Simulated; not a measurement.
# Np⁶²⁺ in [Ar] 3d10 4s1 4p2: an all-electron calculation

One table from this session's results is given with a row withheld; the runs are named, their logs left out.

The numbers are computed with a radial shooting solver on a logarithmic mesh, Libxc functionals (Dirac Kohn-Sham, LDA (Slater exchange, Perdew-Wang correlation), spin-unpolarised, spherical densities, finite nucleus; open shells fill j = l - 1/2 first), except any that are marked as measured or tabulated.

## The atom as given

* element: neptunium (Z = 93)
* charge: +62
* electrons: 31
* configuration: [Ar] 3d10 4s1 4p2
* nuclear rms radius: 5.7436 fm

The first run:

Input:

```text
Z 93
configuration [Ar] 3d10 4s1 4p2
relativity Dirac
functional lda,pw
spin unpolarised
j_filling energy
nucleus finite rms 5.7436 fm
c 137.035999084
```

One table of the session follows, with a row left open; its other results are not shown here.

It belongs to the step «Radial structure». Radial moments (bohr):

```
level      <r>  outermost maximum (interpolated)  90 % within  nodes
1s1/2  0.01345                           0.00798       0.0249      0
2s1/2  0.05554                            0.0478       0.0879      1
2p1/2  0.04486                            0.0339       0.0760      0
2p3/2  0.05516                            0.0430       0.0896      0
3s1/2   0.1424                             0.134        0.210      2
3p1/2   0.1333                             0.123        0.201      1
3p3/2   0.1506                             0.141        0.225      1
3d3/2   0.1293                             0.108        0.200      0
3d5/2        ?                                 ?            ?      ?
4s1/2   0.2812                             0.280        0.399      3
4p1/2   0.2754                             0.274        0.395      2
4p3/2   0.2996                             0.300        0.427      2
```

**Question.** Estimate the row for 3d5/2.

**Answer.** <r>: 0.1344; outermost maximum (interpolated): 0.112; 90 % within: 0.206; nodes: 0. In the column «<r>» it lies between 3p1/2 (0.1333) and 3s1/2 (0.1424).

Timing: the run behind this took 0.08 s on one thread (processor not recorded).
